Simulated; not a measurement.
# C61N2 defect cell: relaxing the atoms and single point, part 2 of 3

Aim: for C61N2 defect cell, 4 runs in a chain (relaxing the atoms and single point).

DFT LDA, scalar-relativistic, plane waves, PAW. Earlier steps stand in the parts before.

**4. Excited occupation, relaxed**

It takes the final geometry of step 2.

Edit input.yaml of step 3 so:

```diff
@@ -83 +83,4 @@
   xc: lda
+relax:
+  f_tol: 0.02
+  max_steps: 60
```

Command:

```sh
> dft run input.yaml --threads 4 --pin off --max-ram 8192MiB --backend cpu --events-out ev --progress --plain --runs-dir out
```

Log:

```text
Warning: RAYON_NUM_THREADS=4 ignored (pool sized by the plan → 4); use --threads N
scf.n_extra_bands = 6 over 128 filled bands (N_el = 255.0): the run solves 134 bands
Engine: dft, aarch64-unknown-linux-gnu
Pseudopotentials: kind: paw
Pseudopotential: N, paw, valence charge 5, recommended cutoff 420 eV (normal), N.paw
Pseudopotential: C, paw, valence charge 4, recommended cutoff 420 eV (normal), C.paw
Functional definition: SPW92
  exchange = slater_x
  correlation = pw_c
Crystal: 63 atoms, lattice volume = 363.994 Å³
Basis set: ecut = 420 eV, 7123 PW (Γ)
Bands: 134, of which v1, the nominal top of the filled ones, is band 128 counted from 1 (127 counted from 0)
Symmetry: 4 space group operations
Space group: Cmm2 (ITA 35), of the structure as read, at distance tolerance 7.1e-5 Å
Magnetic group: BNS 35.165 (UNI 263), of the structure as read, at distance tolerance 7.1e-5 Å
k-points: 1
Non-local potential: N, projectors of the file, l = 0: 2, l = 1: 2, l = 2: 1
Non-local potential: C, projectors of the file, l = 0: 2, l = 1: 2, l = 2: 1
PAW form: soft (Blöchl's): semilocal exchange-correlation on the pseudo side does not see the compensation charge
PAW frozen core: N, regenerated for the run's functional, and the local potential with it (the file was generated under x = pbe(κ = 0.804, μ = 0.2195149727645171), c = pbe(β = 0.06672455060314922))
PAW frozen core: C, regenerated for the run's functional, and the local potential with it (the file was generated under x = pbe(κ = 0.804, μ = 0.2195149727645171), c = pbe(β = 0.06672455060314922))
PAW one-centre angular grid: N, 110 points (default); XC on 64 Gauss nodes
PAW one-centre angular grid: C, 110 points (default); XC on 64 Gauss nodes
Initial density: superposition of atomic densities (chi_scale 0.1, normalization cell, long waves kept (reshape's long-wave potential 0.31 eV rms))
Starting moments: Σ|m| = 1 μB on 2 of 63 sites
Initial wavefunctions: pseudopotential atomic-orbital guess
Functional: x = slater, c = lda
SCF iter   1: F=—  HF=-15565.200171 eV  |F-HF|=—  |Δ(HF+E_count)|=         —  Δρ=7.23e-2 (↑7.22e-2 ↓7.23e-2)  dr2=6.03e1  dr2_m=1.35e-1  M=1.000 μB ∫|m|=1.081 μB  β_m=0.30  ethr=3.10e-3  ⟨swp⟩=6.0  Hψ=1212  notcnv=0
preconditioner: auto → Resta (q_TF=auto, 2.571 Å⁻¹)  ε∞=6.3  [insulator: Δε(μ)=2.387 eV  Ē_g=13.454 eV  n_scr=92 (ndim 8)  ℏωp=31.1 eV  f_vac=0.000  ε∞_Penn≈6.3]
spin=Collinear: Resta preconditioning applied to the charge; magnetization (m = ρ↑ − ρ↓) channel mixes plain (no charge-response kernel on spin).
SCF iter   2: F=—  HF=-15555.717037 eV  |F-HF|=—  |Δ(HF+E_count)|=    9.48e0  Δρ=5.27e-2 (↑5.27e-2 ↓5.24e-2)  dr2=3.17e1  dr2_m=5.28e-2  M=1.000 μB ∫|m|=1.080 μB  β_m=0.30  ethr=3.10e-3  ⟨swp⟩=2.0  Hψ=492  notcnv=0
SCF iter   3: F=—  HF=-15543.774920 eV  |F-HF|=—  |Δ(HF+E_count)|=    1.19e1  Δρ=9.63e-3 (↑9.60e-3 ↓9.63e-3)  dr2=8.68e-1  dr2_m=2.25e-2  M=1.000 μB ∫|m|=1.103 μB  β_m=0.30  ethr=3.10e-3  ⟨swp⟩=4.0  Hψ=900  notcnv=0
SCF iter   4: F=—  HF=-15543.713704 eV  |F-HF|=—  |Δ(HF+E_count)|=   6.12e-2  Δρ=4.91e-3 (↑4.88e-3 ↓4.91e-3)  dr2=1.40e-1  dr2_m=1.20e-2  M=1.000 μB ∫|m|=1.101 μB  β_m=0.30  ethr=3.40e-4  ⟨swp⟩=2.5  Hψ=525  notcnv=0
SCF iter   5: F=—  HF=-15543.757805 eV  |F-HF|=—  |Δ(HF+E_count)|=   4.41e-2  Δρ=2.74e-3 (↑2.54e-3 ↓2.74e-3)  dr2=3.13e-2  dr2_m=6.57e-3  M=1.000 μB ∫|m|=1.105 μB  β_m=0.30  ethr=5.49e-5  ⟨swp⟩=2.5  Hψ=493  notcnv=0
SCF iter   6: F=—  HF=-15543.772495 eV  |F-HF|=—  |Δ(HF+E_count)|=   1.47e-2  Δρ=1.19e-3 (↑1.19e-3 ↓1.18e-3)  dr2=2.12e-3  dr2_m=3.59e-3  M=1.000 μB ∫|m|=1.112 μB  β_m=1.00  ethr=1.23e-5  ⟨swp⟩=2.5  Hψ=411  notcnv=0
SCF iter   7: F=—  HF=-15543.775212 eV  |F-HF|=—  |Δ(HF+E_count)|=   2.72e-3  Δρ=2.47e-4 (↑2.47e-4 ↓2.32e-4)  dr2=5.01e-4  dr2_m=7.17e-5  M=1.000 μB ∫|m|=1.128 μB  β_m=0.30  ethr=8.30e-7  ⟨swp⟩=3.0  Hψ=552  notcnv=0
SCF iter   8: F=—  HF=-15543.775404 eV  |F-HF|=—  |Δ(HF+E_count)|=   1.92e-4  Δρ=1.34e-4 (↑1.26e-4 ↓1.34e-4)  dr2=4.63e-5  dr2_m=4.09e-5  M=1.000 μB ∫|m|=1.129 μB  β_m=0.30  ethr=1.96e-7  ⟨swp⟩=3.0  Hψ=502  notcnv=0
Mixer restart at iter 8: flushing history
spin-set hold released at iteration 8 (site moments contracting): the magnetisation degrees of freedom join the quasi-Newton model from the next iteration; the mixer history was flushed
SCF iter   9: F=—  HF=-15543.775455 eV  |F-HF|=—  |Δ(HF+E_count)|=   5.06e-5  Δρ=9.82e-5 (↑9.45e-5 ↓9.82e-5)  dr2=2.11e-5  dr2_m=2.36e-5  M=1.000 μB ∫|m|=1.130 μB  β_m=0.65  ethr=3.92e-9  ⟨swp⟩=5.0  Hψ=968  notcnv=0
iter 10 met the thresholds in force, and the SCF goes on for the forces or the stress (scf.convergence.dr2_threshold)
SCF iter  10: F=-15543.775513 eV  HF=-15543.775513 eV  |F-HF|=1.36e-7  |Δ(HF+E_count)|=   5.84e-5  Δρ=1.44e-5 (↑1.19e-5 ↓1.44e-5)  dr2=8.25e-7  dr2_m=4.08e-7  M=1.000 μB ∫|m|=1.133 μB  β_m=0.68  ethr=3.92e-9  ⟨swp⟩=6.5  Hψ=1079  notcnv=0
iter 11 met the thresholds in force, and the SCF goes on for the forces or the stress (scf.convergence.dr2_threshold)
SCF iter  11: F=—  HF=-15543.775513 eV  |F-HF|=—  |Δ(HF+E_count)|=   2.02e-7  Δρ=4.51e-6 (↑4.51e-6 ↓3.75e-6)  dr2=1.06e-7  dr2_m=3.46e-8  M=1.000 μB ∫|m|=1.133 μB  β_m=0.84  ethr=3.24e-10  ⟨swp⟩=1.0  Hψ=832  notcnv=0
SCF iter  12: F=-15543.775513 eV  HF=-15543.775513 eV  |F-HF|=4.74e-9  |Δ(HF+E_count)|=   2.90e-8  Δρ=8.88e-7 (↑6.79e-7 ↓8.88e-7)  dr2=7.56e-9  dr2_m=4.77e-10  M=1.000 μB ∫|m|=1.134 μB  ethr=4.17e-11  ⟨swp⟩=1.0  Hψ=797  notcnv=0
SCF 1 converged in 12 iterations: F = -15543.775513 eV  dr2 = 7.56e-9
relax step   1: F+E_penalty+E_count = -15543.77551311 eV  Δ(F+E_penalty+E_count) = +0.000e0 eV  max|allowed force component| = 1.161e0 eV/Å  Δτ_max = 0.0000 Å  (12 SCF iters, dr2 threshold 1.00e-5 eV, accepted)
[... 15 lines left out ...]
relax step   2: F+E_penalty+E_count = -15543.92132804 eV  Δ(F+E_penalty+E_count) = -1.458e-1 eV  max|allowed force component| = 5.032e-1 eV/Å  Δτ_max = 0.0660 Å  (6 SCF iters, dr2 threshold 8.43e-5 eV, accepted)
[... 11 lines left out ...]
relax step   3: F+E_penalty+E_count = -15543.92040816 eV  Δ(F+E_penalty+E_count) = +9.199e-4 eV  max|allowed force component| = 4.427e-1 eV/Å  Δτ_max = 0.0146 Å  (6 SCF iters, dr2 threshold 1.58e-5 eV, rejected (line search))
[... 11 lines left out ...]
relax step   4: F+E_penalty+E_count = -15543.93683152 eV  Δ(F+E_penalty+E_count) = -1.550e-2 eV  max|allowed force component| = 1.333e-1 eV/Å  Δτ_max = 0.0071 Å  (7 SCF iters, accepted)
[... 11 lines left out ...]
relax step   5: F+E_penalty+E_count = -15543.93836492 eV  Δ(F+E_penalty+E_count) = -1.533e-3 eV  max|allowed force component| = 1.372e-2 eV/Å  Δτ_max = 0.0034 Å  (6 SCF iters, dr2 threshold 1.25e-6 eV, accepted)
[... 8 lines left out ...]
relax step   6: F+E_penalty+E_count = -15543.93836492 eV  Δ(F+E_penalty+E_count) = -1.146e-10 eV  max|allowed force component| = 1.372e-2 eV/Å  Δτ_max = 0.0000 Å  (3 SCF iters, accepted)
the relaxation's final electronic state is not compared with the one that a single-point calculation of its input finds at the relaxed geometry: the input specifies the state by its occupations (`scf.occupations`)
SCF converged after 3 iterations
Stability not checked: this state was not tested for a lower state beside it, because a typed table of occupations, an excitation or a number of conduction electrons sets the filling, and not the rule of lowest levels first (fill_not_aufbau; see scf.lower_state_search)
Magnetization: 1.0000 μB (128.0000 up, 127.0000 down)
Absolute magnetization: 1.1317 μB (∫|ρ↑−ρ↓|, with the PAW one-centre terms)
Spin contamination: 0.0052 ħ² per cell (⟨S²⟩ above its minimum at these occupations)
Per-site moments (μB) at R_I (Å): [(0.05233520412827343, 0.6038739309983284), (0.05233520412827363, 0.6038739309983292), (0.11896816561440704, 0.6037498566359822), (0.11896816561440703, 0.6037498566359822), (-0.0012330420093506766, 0.6038739309983292), (-0.0032314435625685777, 0.6037498566359822), (-0.0032314435625685656, 0.6037498566359822), (-0.0012330420093506636, 0.6038739309983284), (0.0006811212517473579, 0.6083702963368569), (0.0006811212517473762, 0.6083702963368575), (0.0014806776622178102, 0.6064942421101412), (0.0014806776622178076, 0.6064942421101414), (0.0006811212517473178, 0.6083702963368569), (0.0006811212517473745, 0.6083702963368575), (0.001480677662217784, 0.6064942421101412), (0.001480677662217813, 0.6064942421101414), (0.00177093311085505, 0.635136907752957), (0.004266029967332148, 0.6360729374834473), (0.004266029967332174, 0.6360729374834473), (0.0017709331108550727, 0.6351369077529572), (0.004266029967332196, 0.6360729374834471), (0.0042660299673321495, 0.6360729374834471), (0.004939772526096351, 0.6339365339684352), (0.004939772526096326, 0.6339365339684354), (-0.00010052635866067422, 0.6354416702225095), (0.0049397725260963395, 0.6339365339684352), (0.004939772526096333, 0.6339365339684354), (-0.00010052635866063326, 0.6354416702225095), (-0.0005116177710867793, 0.635136907752957), (-0.0009921706924453852, 0.6339365339684352), (-0.0009921706924454288, 0.6339365339684352), (0.013531908924813221, 0.6330892836328212), (0.013531908924813181, 0.6330892836328212), (0.0049725194194863, 0.6321588514563151), (0.013531908924813199, 0.633089283632821), (0.013531908924813204, 0.633089283632821), (0.004972519419486311, 0.6321588514563153), (0.014369553362612395, 0.6286162912369491), (0.0037615130414389384, 0.6323939056907234), (0.0037615130414389653, 0.6323939056907232), (0.014369553362612374, 0.6286162912369491), (0.0037615130414389666, 0.6323939056907234), (0.0037615130414389445, 0.6323939056907232), (0.0002446950710014416, 0.6368059309929258), (-0.0010752459496440468, 0.6353586275754026), (-0.0010752459496440017, 0.6353586275754025), (0.00024469507100149756, 0.6368059309929249), (-0.0006595599367074842, 0.6358637409299082), (-0.0006595599367074614, 0.6358637409299082), (-1.7760218432652587e-5, 0.6360368847649519), (-1.776021843265801e-5, 0.6360368847649527), (-0.0006595599367075153, 0.6358637409299082), (-0.0006595599367074716, 0.6358637409299082), (-1.776021843265945e-5, 0.6360368847649519), (-1.7760218432649073e-5, 0.6360368847649527), (0.0024497642146362355, 0.6358637409299082), (0.002449764214636252, 0.6358637409299082), (0.0008128240227369027, 0.6353586275754026), (0.000812824022736906, 0.6353586275754025), (0.007965523388876346, 0.6323939056907232), (0.007965523388876369, 0.6323939056907232), (-0.0007469971357863824, 0.6286162912369491), (0.0006382140480387402, 0.6402435736258458)]
Free energy (F): -15543.938365 eV
Harris-Foulkes:  -15543.938365 eV  (|F-HF|=4.26e-10)
Internal energy: -15543.938365 eV  (E = F + TS)
E sigma→0 (E₀):  -15543.938365 eV
Fermi energy:    15.596484 eV
--- Per-component energies (eV) ---
  E_band       = 983.049792
  E_kinetic    = 5928.915731
  E_local      = -4376.351868  (includes V_loc(G=0)·N_el)
  E_nonlocal   = 1785.034200
  E_hartree    = 990.085700
  E_xc         = -3073.559938
  E_vxc        = -3830.211126  (∫ρ·V_xc dr)
  E_paw        = -5837.672087  (= ΣΔE_a)
  E_vpaw       = -504.509523  (= ΣTr[D̂ρ^β])
  E_aug_tail   = 0.000866  (compensation charges beyond the density's cutoff)
  E_ewald      = -10964.383839
  E_core_change = 3.992871  (= ΣΔE_core)
  E_smearing   = -0.000000  (= −TS)
  E_closure    = -0.000000  (closes the sum)
  E_deformation_potential = -21.100805  (in the stress; not in F)
  Σ components = -15543.938365   (vs F -15543.938365, Δ=0.00e0)
--- Forces (eV/Å), atoms counted from 1 ---
  atom   1  N      0.01292008    -0.00479189    -0.00479189
  atom   2  N      0.01292008     0.00479189     0.00479189
  atom   3  C     -0.00525303    -0.00249749     0.00249749
  atom   4  C     -0.00525303     0.00249749    -0.00249749
  atom   5  C     -0.01372384     0.00324210     0.00324210
  atom   6  C      0.00820877    -0.00311249     0.00311249
  atom   7  C      0.00820877     0.00311249    -0.00311249
  atom   8  C     -0.01372384    -0.00324210    -0.00324210
  atom   9  C     -0.00416085    -0.00070607     0.00408178
  atom  10  C     -0.00416085     0.00070607    -0.00408178
  atom  11  C     -0.00163615     0.00324389    -0.01086806
  atom  12  C     -0.00163615    -0.00324389     0.01086806
  atom  13  C     -0.00416085     0.00408178    -0.00070607
  atom  14  C     -0.00416085    -0.00408178     0.00070607
  atom  15  C     -0.00163615    -0.01086806     0.00324389
  atom  16  C     -0.00163615     0.01086806    -0.00324389
  atom  17  C      0.00008934    -0.00452205    -0.00452205
  atom  18  C     -0.00032598     0.00019813    -0.00046706
  atom  19  C     -0.00032598    -0.00046706     0.00019813
  atom  20  C      0.00008934     0.00452205     0.00452205
  atom  21  C     -0.00032598     0.00046706    -0.00019813
  atom  22  C     -0.00032598    -0.00019813     0.00046706
  atom  23  C      0.00535214     0.00118224    -0.00085698
  atom  24  C      0.00535214     0.00085698    -0.00118224
  atom  25  C     -0.00011816    -0.00245459     0.00245459
  atom  26  C      0.00535214    -0.00085698     0.00118224
  atom  27  C      0.00535214    -0.00118224     0.00085698
  atom  28  C     -0.00011816     0.00245459    -0.00245459
  atom  29  C     -0.00006218     0.00000000     0.00000000
  atom  30  C      0.00152914     0.00000000     0.00000000
  atom  31  C      0.00152914    -0.00000000     0.00000000
  atom  32  C      0.00257372    -0.00126418    -0.00005593
  atom  33  C      0.00257372    -0.00005593    -0.00126418
  atom  34  C     -0.00310996     0.00157623     0.00157623
  atom  35  C      0.00257372     0.00005593     0.00126418
  atom  36  C      0.00257372     0.00126418     0.00005593
  atom  37  C     -0.00310996    -0.00157623    -0.00157623
  atom  38  C     -0.00526595     0.00004332    -0.00004332
  atom  39  C      0.00271157    -0.00155809     0.00610057
  atom  40  C      0.00271157    -0.00610057     0.00155809
  atom  41  C     -0.00526595    -0.00004332     0.00004332
  atom  42  C      0.00271157     0.00610057    -0.00155809
  atom  43  C      0.00271157     0.00155809    -0.00610057
  atom  44  C      0.00205923     0.00072286     0.00072286
  atom  45  C      0.00201756    -0.00244328     0.00244328
  atom  46  C      0.00201756     0.00244328    -0.00244328
  atom  47  C      0.00205923    -0.00072286    -0.00072286
  atom  48  C     -0.00182296    -0.00067185    -0.00147500
  atom  49  C     -0.00182296     0.00067185     0.00147500
  atom  50  C      0.00019074    -0.00161002    -0.00426226
  atom  51  C      0.00019074     0.00161002     0.00426226
  atom  52  C     -0.00182296    -0.00147500    -0.00067185
  atom  53  C     -0.00182296     0.00147500     0.00067185
  atom  54  C      0.00019074    -0.00426226    -0.00161002
  atom  55  C      0.00019074     0.00426226     0.00161002
  atom  56  C      0.00044821     0.00071144     0.00071144
  atom  57  C      0.00044821    -0.00071144    -0.00071144
  atom  58  C     -0.00288020    -0.00112848     0.00112848
  atom  59  C     -0.00288020     0.00112848    -0.00112848
  atom  60  C     -0.00847669     0.00000000     0.00000000
  atom  61  C     -0.00847669    -0.00000000    -0.00000000
  atom  62  C      0.01318635    -0.00000000     0.00000000
  atom  63  C     -0.00155216     0.00000000     0.00000000
  max |Σ_I F_I| component: 1.01e-5 eV/Å
--- Band table (eV) ---
  k-point 0 ↑: bands = ["-8.8659", "-7.4605", "-7.0642", "-6.4451", "-6.4270", "-6.2696", "-6.0795", "-5.2971", "-4.9236", "-4.3099", "-4.3098", "-4.2795", "-4.2581", "-4.1811", "-4.0960", "-4.0805", "-4.0256", "-3.9922", "-3.5617", "-3.0898", "-3.0409", "-2.7187", "-2.4041", "-0.7489", "-0.7203", "-0.6906", "-0.5761", "-0.5519", "-0.1383", "-0.0099", "0.0085", "0.1161", "0.2262", "0.4166", "0.6004", "0.6084", "0.6422", "0.7297", "0.8526", "0.9097", "0.9351", "0.9539", "0.9800", "1.3377", "2.7822", "3.4227", "3.5298", "3.5855", "3.7272", "3.7394", "3.9711", "4.0209", "4.0466", "4.0651", "4.0774", "4.1650", "4.1732", "4.1840", "4.2557", "4.2649", "4.3267", "4.3460", "4.3469", "4.3537", "4.4788", "4.5666", "4.6239", "4.6846", "4.6886", "4.7790", "4.8926", "4.9120", "4.9616", "5.0444", "5.0717", "5.0832", "5.1121", "5.7081", "5.7277", "5.7487", "6.2261", "6.2892", "6.3719", "6.5621", "6.6353", "6.6554", "7.2694", "7.9324", "7.9831", "8.0580", "8.0664", "8.2208", "8.2294", "8.4064", "8.4065", "8.4251", "8.4978", "8.5344", "8.5539", "8.5597", "8.6250", "8.9625", "8.9777", "8.9919", "9.1145", "9.3606", "9.5332", "9.5599", "9.5897", "9.6209", "9.6397", "9.6449", "9.6753", "9.6799", "9.7076", "9.7444", "9.7807", "9.8537", "9.8735", "9.9660", "10.1867", "10.4727", "11.5889", "12.1232", "12.1652", "13.0720", "14.2895", "15.1773", "16.8048", "16.9266", "16.9741", "17.0456", "17.1654", "17.1960"]
[... 1 line left out ...]
--- Relaxed structure (6 steps of the walk, 5 accepted, 0 SCFs on fresh bases) ---
  F+E_penalty+E_count = -15543.93836492 eV   max|allowed force component| = 1.372e-2 eV/Å
  atoms:
    - { symbol: N, position: [0.6350567018152156, 0.6375193479447229, 0.6375193479447229] }
    - { symbol: N, position: [0.6350567018152156, 0.3624806520552771, 0.3624806520552771] }
    - { symbol: C, position: [0.36204439615658457, 0.6403773410843762, 0.3596226589156236] }
    - { symbol: C, position: [0.36204439615658457, 0.3596226589156236, 0.6403773410843762] }
    - { symbol: C, position: [0.5052024862049649, 0.25028332212652576, 0.25028332212652576] }
    - { symbol: C, position: [0.4960209725778428, 0.24991485859018478, 0.7500851414098151] }
    - { symbol: C, position: [0.4960209725778428, 0.7500851414098151, 0.24991485859018478] }
    - { symbol: C, position: [0.5052024862049649, 0.749716677873474, 0.749716677873474] }
    - { symbol: C, position: [0.252244289993225, 0.5028694088369765, 0.251444737888038] }
    - { symbol: C, position: [0.252244289993225, 0.4971305911630234, 0.748555262111962] }
    - { symbol: C, position: [0.7475359771312292, 0.49462751563404594, 0.2516211248654016] }
    - { symbol: C, position: [0.7475359771312292, 0.5053724843659541, 0.7483788751345984] }
    - { symbol: C, position: [0.252244289993225, 0.251444737888038, 0.5028694088369765] }
    - { symbol: C, position: [0.252244289993225, 0.748555262111962, 0.4971305911630234] }
    - { symbol: C, position: [0.7475359771312292, 0.2516211248654016, 0.49462751563404594] }
    - { symbol: C, position: [0.7475359771312292, 0.7483788751345984, 0.5053724843659541] }
    - { symbol: C, position: [0.1266961951001976, 0.6237703743129089, 0.6237703743129089] }
    - { symbol: C, position: [0.623388307109745, 0.12705030692737648, 0.6234695213832937] }
    - { symbol: C, position: [0.623388307109745, 0.6234695213832937, 0.12705030692737648] }
    - { symbol: C, position: [0.1266961951001976, 0.3762296256870909, 0.3762296256870909] }
    - { symbol: C, position: [0.623388307109745, 0.3765304786167063, 0.8729496930726236] }
    - { symbol: C, position: [0.623388307109745, 0.8729496930726236, 0.3765304786167063] }
    - { symbol: C, position: [0.37700862131684754, 0.12642982188053273, 0.37652171169917725] }
    - { symbol: C, position: [0.37700862131684754, 0.6234782883008227, 0.8735701781194671] }
    - { symbol: C, position: [0.871215868366616, 0.6220102480221695, 0.37798975197783047] }
    - { symbol: C, position: [0.37700862131684754, 0.37652171169917725, 0.12642982188053273] }
    - { symbol: C, position: [0.37700862131684754, 0.8735701781194671, 0.6234782883008227] }
    - { symbol: C, position: [0.871215868366616, 0.37798975197783047, 0.6220102480221695] }
    - { symbol: C, position: [0.0007366958579576353, 0.5, 0.5] }
    - { symbol: C, position: [0.4998784919344631, 2.808002158520326e-20, 0.5] }
    - { symbol: C, position: [0.4998784919344631, 0.5, 1.391949567850205e-20] }
    - { symbol: C, position: [0.12335999485227087, 0.12353835383336413, 0.6242615884916733] }
    - { symbol: C, position: [0.12335999485227087, 0.6242615884916733, 0.12353835383336413] }
    - { symbol: C, position: [0.6253079512723488, 0.12346381882985379, 0.12346381882985379] }
    - { symbol: C, position: [0.12335999485227087, 0.37573841150832676, 0.8764616461666359] }
    - { symbol: C, position: [0.12335999485227087, 0.8764616461666359, 0.37573841150832676] }
    - { symbol: C, position: [0.6253079512723488, 0.8765361811701461, 0.8765361811701461] }
    - { symbol: C, position: [0.37654740402843184, 0.12287195771710045, 0.8771280422828995] }
    - { symbol: C, position: [0.8759723033027246, 0.12425160935741224, 0.3752400362122615] }
    - { symbol: C, position: [0.8759723033027246, 0.6247599637877385, 0.8757483906425878] }
    - { symbol: C, position: [0.37654740402843184, 0.8771280422828995, 0.12287195771710045] }
    - { symbol: C, position: [0.8759723033027246, 0.3752400362122615, 0.12425160935741224] }
    - { symbol: C, position: [0.8759723033027246, 0.8757483906425878, 0.6247599637877385] }
    - { symbol: C, position: [0.0013485966311062414, 0.25059973492442295, 0.25059973492442295] }
    - { symbol: C, position: [-0.0016683691406719297, 0.2508474301037123, 0.7491525698962876] }
    - { symbol: C, position: [-0.0016683691406719297, 0.7491525698962876, 0.2508474301037123] }
    - { symbol: C, position: [0.0013485966311062414, 0.7494002650755772, 0.7494002650755772] }
    - { symbol: C, position: [0.2510147228288084, 0.0011559165857795142, 0.2500226342692882] }
    - { symbol: C, position: [0.2510147228288084, -0.0011559165857795142, 0.7499773657307117] }
    - { symbol: C, position: [0.7502374107270029, -0.0015624579601411035, 0.2507793820906527] }
    - { symbol: C, position: [0.7502374107270029, 0.0015624579601411037, 0.7492206179093471] }
    - { symbol: C, position: [0.2510147228288084, 0.2500226342692882, 0.0011559165857795142] }
    - { symbol: C, position: [0.2510147228288084, 0.7499773657307117, -0.0011559165857795142] }
    - { symbol: C, position: [0.7502374107270029, 0.2507793820906527, -0.0015624579601411035] }
    - { symbol: C, position: [0.7502374107270029, 0.7492206179093471, 0.0015624579601411037] }
    - { symbol: C, position: [0.1259420460563379, 0.1256493286723349, 0.1256493286723349] }
    - { symbol: C, position: [0.1259420460563379, 0.8743506713276651, 0.8743506713276651] }
    - { symbol: C, position: [0.8750606583414076, 0.1256660662436353, 0.8743339337563648] }
    - { symbol: C, position: [0.8750606583414076, 0.8743339337563648, 0.1256660662436353] }
    - { symbol: C, position: [-0.001146925510252223, 2.808002158520331e-20, 0.5] }
    - { symbol: C, position: [-0.001146925510252223, 0.5, 1.391949567850207e-20] }
    - { symbol: C, position: [0.5004788680694069, 2.808002158520317e-20, 1.391949567850209e-20] }
    - { symbol: C, position: [0.000724979056034507, 2.8080021585203307e-20, 1.3919495678502094e-20] }
```

It took 17 s on 4 threads of Arm Neoverse V1, shared host; peak memory 0.57 GiB.

The steps of the relaxation:

```csv
step,energy from step 1 (eV/cell),largest force component (eV/Å)
1,0.0000,1.1611
2,-0.1458,0.5032
3,-0.1449,0.4427
4,-0.1613,0.1333
5,-0.1629,0.0137
6,-0.1629,0.0137
```

Step 1 is the start. Step 3 was tried and not accepted.

(Continued in part 3 of 3.)
